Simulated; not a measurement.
# InH₃SO₂: geometry optimisation

The task: find the minimum of InH₃SO₂ nearest to the start.

Method: RKS B3LYP-D4/def2-SVP; program: unnamed code.

## Step 1: Where the work starts

7 atoms, charge 0, spin multiplicity 1.

Atoms are counted from 1 here; the program's logs count them from 0.

Bond lengths: O1–In2 2.023 Å, O1–H5 0.977 Å, In2–O3 2.018 Å, In2–S4 2.415 Å, O3–H6 0.978 Å, S4–H7 1.365 Å. Angles: In2–O1–H5 109.4°, O1–In2–O3 116.9°, O1–In2–S4 125.0°, O3–In2–S4 118.2°, In2–O3–H6 108.3°, In2–S4–H7 90.7°.

As a file:

```xyz
7

O    -0.03167    1.91136   -0.91050
In    0.01443    0.09410   -0.02353
O    -1.11466   -1.35702   -0.85623
S     1.30950   -0.45490    1.94013
H     0.55513    2.52446   -0.42606
H    -1.57585   -0.98103   -1.63242
H     0.84309   -1.73695    1.90859
```

## Step 2: Relaxation

Contents of input.yaml:

```yaml
crystal:
  periodic: [false, false, false]
  atoms:
    - { symbol: O, position_ang: [-0.031667, 1.91136, -0.910496] }
    - { symbol: In, position_ang: [0.014433, 0.094098, -0.023526] }
    - { symbol: O, position_ang: [-1.114662, -1.357018, -0.856234] }
    - { symbol: S, position_ang: [1.309505, -0.454903, 1.940134] }
    - { symbol: H, position_ang: [0.555128, 2.524462, -0.42606] }
    - { symbol: H, position_ang: [-1.575849, -0.981035, -1.632424] }
    - { symbol: H, position_ang: [0.843093, -1.736954, 1.908594] }
basis:
  gaussian: { orbitals: def2-SVP }
hamiltonian:
  xc: { name: B3LYP }
  dispersion: d4
output:
  forces: true
relax:
  f_tol: 0.003
  max_steps: 120
```

Run with:

```
$ dft run input.yaml --threads 1 --pin off --max-ram 2560MiB --backend cpu --events-out ev --progress --plain --runs-dir out
```

Standard output:

```text
Warning: RAYON_NUM_THREADS=1 ignored (pool sized by the plan → 1); use --threads N
The last accepted step is kept in <dir> (removed where the run ends without a failure and the disk answers)
Engine: dft, aarch64-unknown-linux-gnu
Functional definition: B3LYP
  parameter a0 = 0.2
  parameter ax = 0.72
  parameter ac = 0.81
  exchange = (1 - a0 - ax)*slater_x + ax*b88_x + a0*exact_x
  correlation = (1 - ac)*vwn_rpa_c + ac*lyp_c
979 factors; integrals over basis functions are off by at most 1.8e-4 eV
mean field evaluation 1: about -20137.3414 eV, gradient 7.8e1 eV
mean field evaluation 2: about -20070.3248 eV, gradient 1.8e2 eV
mean field evaluation 4: about -20148.6034 eV, gradient 1.2e1 eV
mean field evaluation 8: about -20149.0438 eV, gradient 4.1e-1 eV
mean field -20149.04416721 eV, -740.4637156324 hartree, gradient 7.1e-5 eV, S^2 0.000000; 0 other end points of the search recorded, 0 dependent functions left out
the calculation of the forces begins
reference -20149.04442441 eV, -740.4637250843 hartree; 28, 28 occupied and 59, 59 virtual orbitals, 979 factors
relax step   1: F+E_penalty+E_count = -20149.25742896 eV  Δ(F+E_penalty+E_count) = +0.000e0 eV  max|allowed force component| = 4.465e-1 eV/Å  Δτ_max = 0.0000 Å  (25 SCF iters, accepted)
these checks for a lower state are left out or cut short: starts, cluster_reference, orbital_swaps, neighbouring_geometries, increment
979 factors; integrals over basis functions are off by at most 1.8e-4 eV
mean field evaluation 16: about -20149.0440 eV, gradient 2.2e0 eV
mean field -20149.05490971 eV, -740.4641104120 hartree, gradient 2.6e-5 eV, S^2 0.000000; 0 other end points of the search recorded, 0 dependent functions left out
the calculation of the forces begins
reference -20149.05516727 eV, -740.4641198769 hartree; 28, 28 occupied and 59, 59 virtual orbitals, 979 factors
relax step   2: F+E_penalty+E_count = -20149.26878670 eV  Δ(F+E_penalty+E_count) = -1.136e-2 eV  max|allowed force component| = 1.352e-1 eV/Å  Δτ_max = 0.0363 Å  (27 SCF iters, accepted)
these checks for a lower state are left out or cut short: starts, cluster_reference, orbital_swaps, neighbouring_geometries, increment
979 factors; integrals over basis functions are off by at most 1.8e-4 eV
mean field -20149.05576260 eV, -740.4641417552 hartree, gradient 2.6e-5 eV, S^2 0.000000; 0 other end points of the search recorded, 0 dependent functions left out
the calculation of the forces begins
reference -20149.05601924 eV, -740.4641511864 hartree; 28, 28 occupied and 59, 59 virtual orbitals, 979 factors
relax step   3: F+E_penalty+E_count = -20149.27027378 eV  Δ(F+E_penalty+E_count) = -1.487e-3 eV  max|allowed force component| = 5.889e-2 eV/Å  Δτ_max = 0.0339 Å  (31 SCF iters, accepted)
these checks for a lower state are left out or cut short: starts, cluster_reference, orbital_swaps, neighbouring_geometries, increment
979 factors; integrals over basis functions are off by at most 1.8e-4 eV
mean field evaluation 32: about -20149.0564 eV, gradient 1.2e-1 eV
mean field -20149.05643164 eV, -740.4641663419 hartree, gradient 2.6e-5 eV, S^2 0.000000; 0 other end points of the search recorded, 0 dependent functions left out
the calculation of the forces begins
reference -20149.05668869 eV, -740.4641757882 hartree; 28, 28 occupied and 59, 59 virtual orbitals, 979 factors
relax step   4: F+E_penalty+E_count = -20149.27070879 eV  Δ(F+E_penalty+E_count) = -4.350e-4 eV  max|allowed force component| = 8.351e-2 eV/Å  Δτ_max = 0.0260 Å  (31 SCF iters, accepted)
these checks for a lower state are left out or cut short: starts, cluster_reference, orbital_swaps, neighbouring_geometries, increment
979 factors; integrals over basis functions are off by at most 1.8e-4 eV
mean field -20149.05712898 eV, -740.4641919687 hartree, gradient 2.6e-5 eV, S^2 0.000000; 0 other end points of the search recorded, 0 dependent functions left out
the calculation of the forces begins
reference -20149.05738608 eV, -740.4642014169 hartree; 28, 28 occupied and 59, 59 virtual orbitals, 979 factors
relax step   5: F+E_penalty+E_count = -20149.27125197 eV  Δ(F+E_penalty+E_count) = -5.432e-4 eV  max|allowed force component| = 1.849e-2 eV/Å  Δτ_max = 0.0102 Å  (31 SCF iters, accepted)
these checks for a lower state are left out or cut short: starts, cluster_reference, orbital_swaps, neighbouring_geometries, increment
979 factors; integrals over basis functions are off by at most 1.8e-4 eV
mean field -20149.05705133 eV, -740.4641891151 hartree, gradient 8.0e-6 eV, S^2 0.000000; 0 other end points of the search recorded, 0 dependent functions left out
the calculation of the forces begins
reference -20149.05730841 eV, -740.4641985627 hartree; 28, 28 occupied and 59, 59 virtual orbitals, 979 factors
relax step   6: F+E_penalty+E_count = -20149.27129297 eV  Δ(F+E_penalty+E_count) = -4.100e-5 eV  max|allowed force component| = 5.532e-3 eV/Å  Δτ_max = 0.0086 Å  (25 SCF iters, accepted)
these checks for a lower state are left out or cut short: starts, cluster_reference, orbital_swaps, neighbouring_geometries, increment
979 factors; integrals over basis functions are off by at most 1.8e-4 eV
mean field -20149.05709079 eV, -740.4641905652 hartree, gradient 8.4e-5 eV, S^2 0.000000; 0 other end points of the search recorded, 0 dependent functions left out
the calculation of the forces begins
reference -20149.05734787 eV, -740.4642000126 hartree; 28, 28 occupied and 59, 59 virtual orbitals, 979 factors
relax step   7: F+E_penalty+E_count = -20149.27130371 eV  Δ(F+E_penalty+E_count) = -1.074e-5 eV  max|allowed force component| = 4.921e-4 eV/Å  Δτ_max = 0.0036 Å  (21 SCF iters, accepted)
979 factors; integrals over basis functions are off by at most 1.8e-4 eV
mean field evaluation 64: about -20149.0571 eV, gradient 4.4e-2 eV
mean field -20149.05709079 eV, -740.4641905652 hartree, gradient 8.4e-5 eV, S^2 0.000000; 1 other end points of the search recorded, 0 dependent functions left out
the calculation of the forces begins
reference -20149.05734787 eV, -740.4642000126 hartree; 28, 28 occupied and 59, 59 virtual orbitals, 979 factors
Total energy: -20149.27156079 eV, -740.4720721922 hartree
Atom 0 at    -0.025653     1.891414    -0.898606 Å, force     0.000144    -0.000387     0.000185 eV/Å
Atom 1 at     0.018940     0.090695    -0.016264 Å, force    -0.000477    -0.000492    -0.000340 eV/Å
Atom 2 at    -1.112321    -1.327105    -0.862860 Å, force     0.000347     0.000042     0.000198 eV/Å
Atom 3 at     1.306855    -0.466907     1.940820 Å, force     0.000182     0.000165     0.000199 eV/Å
Atom 4 at     0.538198     2.537111    -0.449275 Å, force    -0.000037     0.000456    -0.000158 eV/Å
Atom 5 at    -1.578899    -0.981646    -1.638326 Å, force    -0.000106     0.000332    -0.000061 eV/Å
Atom 6 at     0.852861    -1.743552     1.924498 Å, force    -0.000053    -0.000115    -0.000023 eV/Å
Dipole moment:     0.077278     0.119096     0.047180 e Å
```

Run time: 28 s. Hardware: 1 thread of Arm Neoverse V2, shared host; peak memory 0.19 GiB.

Energy and force along the way:

| step | energy from step 1 (eV) | largest force component (eV/Å) |
| --- | --- | --- |
| 1 | 0.0000 | 0.4465 |
| 2 | -0.0114 | 0.1352 |
| 3 | -0.0128 | 0.0589 |
| 4 | -0.0133 | 0.0835 |
| 5 | -0.0138 | 0.0185 |
| 6 | -0.0139 | 0.0055 |
| 7 | -0.0139 | 0.0005 |

Bond lengths before and after, largest changes first:

| bond | before (Å) | after (Å) | change (Å) |
| --- | --- | --- | --- |
| O1–In2 | 2.023 | 2.006 | -0.017 |
| In2–O3 | 2.018 | 2.002 | -0.017 |
| S4–H7 | 1.365 | 1.355 | -0.010 |
| O1–H5 | 0.977 | 0.968 | -0.009 |
| O3–H6 | 0.978 | 0.969 | -0.009 |
| In2–S4 | 2.415 | 2.408 | -0.007 |

## Step 3: Outcome

| quantity | value |
| --- | --- |
| energy gained | 0.0139 eV |
| root mean square move | 0.021 Å |
| dipole moment | 0.72 D |

Bond lengths: O1–In2 2.006 Å, O1–H5 0.968 Å, In2–O3 2.002 Å, In2–S4 2.408 Å, O3–H6 0.969 Å, S4–H7 1.355 Å. Angles: In2–O1–H5 112.4°, O1–In2–O3 115.9°, O1–In2–S4 125.3°, O3–In2–S4 118.8°, In2–O3–H6 111.0°, In2–S4–H7 91.7°. No frequencies were computed here.
